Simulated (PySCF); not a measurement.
# CSe2 (carbon diselenide) at 6 levels

Aim: a comparison of 6 runs (HF/STO-3G, B3LYP/6-31G*, BHLYP/aug-cc-pVDZ, CAM-B3LYP/aug-cc-pVDZ, SVWN5/aug-cc-pVDZ, r2SCAN/aug-cc-pVDZ) of CSe2 (carbon diselenide). The job is set up through a Python script.

The calculation is run with PySCF 2.14.0.

2 further runs of the same task are left out: 2 set aside as unsound or not needed.

**1. The system as given**

CSe2: 3 atoms, total charge 0, spin state singlet. SMILES: `[Se]=C=[Se]`. Geometry: a GFN2-xTB relaxation, a rough one for these elements and not checked as a minimum.

Bond lengths: Se1–C2 1.682 Å, C2–Se3 1.682 Å. Angles: Se1–C2–Se3 180.0°.

**2. A single-point energy at HF/STO-3G (run 1)**

run.py reads:

```python
from pyscf import gto, scf

mol = gto.Mole()
mol.atom = '''
Se      -1.260920       0.947530      -0.584010
C        0.000150       0.000280       0.000100
Se       1.260770      -0.947810       0.583910
'''
mol.basis = 'sto-3g'
mol.verbose = 4
mol.max_memory = 1860
mol.build()

calc0 = scf.RHF(mol)
calc0.conv_tol = 1e-10
calc0.kernel()
if not calc0.converged:
    calc0 = calc0.newton().run(calc0.mo_coeff, calc0.mo_occ)

energy = calc0.e_tot
print('Final energy', energy)
```

The run is started by

```console
OMP_NUM_THREADS=1 python run.py
```

What it wrote:

```text
PySCF version 2.14.0

[... 55 lines left out ...]
converged SCF energy = -4784.48563423619
Final energy -4784.4856342361945
```

Run time: 0.85 s. Hardware: 1 thread of Arm Neoverse V1, shared host; peak memory 0.1 GiB.

**3. A single-point energy at B3LYP/6-31G(d) (spherical functions) (run 2)**

run.py reads:

```python
from pyscf import gto, dft

molecule = gto.Mole()
molecule.atom = '''
Se  -1.260920   0.947530  -0.584010
C    0.000150   0.000280   0.000100
Se   1.260770  -0.947810   0.583910
'''
molecule.max_memory = 1860
molecule.charge = 0
molecule.verbose = 3
molecule.basis = '6-31g*'
molecule.build()

mf = dft.RKS(molecule, xc='b3lyp')
mf.conv_tol = 1e-10
mf.grids.level = 5
mf.kernel()
if not mf.converged:
    mf = mf.newton().run(mf.mo_coeff, mf.mo_occ)

e_tot = mf.e_tot
print('Final energy', e_tot)
```

The run is started by

```console
OMP_NUM_THREADS=1 python run.py
```

What it wrote:

```text
converged SCF energy = -4840.66673338312
Final energy -4840.666733383122
```

It took 11 s on 1 thread of Arm Neoverse V1, shared host; peak memory 0.41 GiB.

Runs 3 to 4 aren't shown in full; the table further down has their settings and results.

**4. A single-point energy at SVWN5/aug-cc-pVDZ (run 5)**

input.py reads:

```python
# carbon diselenide
from pyscf import gto, dft

molecule = gto.M(
    atom=[
    ('Se', (-1.260920, 0.947530, -0.584010)),
    ('C', (0.000150, 0.000280, 0.000100)),
    ('Se', (1.260770, -0.947810, 0.583910)),
],
    spin=0,
    max_memory=1860,
    verbose=3,
    basis='aug-cc-pvdz',
)

calc0 = dft.RKS(molecule)
calc0.xc = 'svwn'
calc0.grids.level = 5
calc0.conv_tol = 1e-10
calc0.kernel()
if not calc0.converged:
    calc0 = calc0.newton().run(calc0.mo_coeff, calc0.mo_occ)

e_tot = calc0.e_tot
print('E(%s) = %.9f' % ('SVWN5', e_tot))
```

The run is started by

```console
OMP_NUM_THREADS=1 python input.py
```

What it wrote:

```text
converged SCF energy = -4833.99450692816
E(SVWN5) = -4833.994506928
```

Wall time 8.1 s (1 thread of Arm Neoverse V1, shared host); peak memory 0.31 GiB.

**5. The energy at r2SCAN/aug-cc-pVDZ (run 6)**

input.xyz reads:

```xyz
3

Se    -1.260920     0.947530    -0.584010
C      0.000150     0.000280     0.000100
Se     1.260770    -0.947810     0.583910
```

input.py reads:

```python
from pyscf import gto, dft

mol = gto.M(
    atom='input.xyz',
    verbose=4,
    basis='aug-cc-pvdz',
    spin=0,
    max_memory=1860,
)

mf = dft.RKS(mol, xc='r2scan')
mf.conv_tol = 1e-10
mf.grids.level = 5
mf.kernel()
if not mf.converged:
    mf = mf.newton().run(mf.mo_coeff, mf.mo_occ)

e_tot = mf.e_tot
print('E = %.10f Eh' % e_tot)
```

The run is started by

```console
OMP_NUM_THREADS=1 python input.py
```

What it wrote:

```text
PySCF version 2.14.0

[... 72 lines left out ...]
converged SCF energy = -4841.10706930537
E = -4841.1070693054 Eh
```

It took 23 s on 1 thread of Arm Neoverse V1, shared host; peak memory 0.49 GiB.

**6. Overview of the runs**

```csv
run,level,integration grid,energy (Eh),dipole moment (D),HOMO energy (eV),LUMO energy (eV),wall time
1,HF/STO-3G,–,-4784.485634,0.00,-6.83,4.81,0.85 s
2,B3LYP/6-31G* (spherical functions),5,-4840.666733,0.00,-7.00,-2.22,11 s
3,BHLYP/aug-cc-pVDZ,5,-4841.087692,0.00,-8.10,-1.42,15 s
4,CAM-B3LYP/aug-cc-pVDZ,5,-4841.362736,0.00,-8.39,-1.26,31 s
5,SVWN5/aug-cc-pVDZ,5,-4833.994507,0.00,-6.49,-3.10,8.1 s
6,r2SCAN/aug-cc-pVDZ,5,-4841.107069,0.00,-6.61,-2.88,23 s
```

**7. Summary of results**

```
            quantity           value
 run 6: total energy  -4841.10707 Eh
run 6: dipole moment          0.00 D
  run 6: HOMO energy        -6.61 eV
  run 6: LUMO energy        -2.88 eV
run 6: HOMO–LUMO gap         3.73 eV
```

**Reading.** The HOMO–LUMO gap runs from 3.39 eV (SVWN5/aug-cc-pVDZ) to 11.64 eV (HF/STO-3G). The two ends differ in method and basis. Totals of different functionals can't be ranked against each other. In run 1 the basis is minimal, so the values are rough. All runs together took 89 s, the longest 31 s.
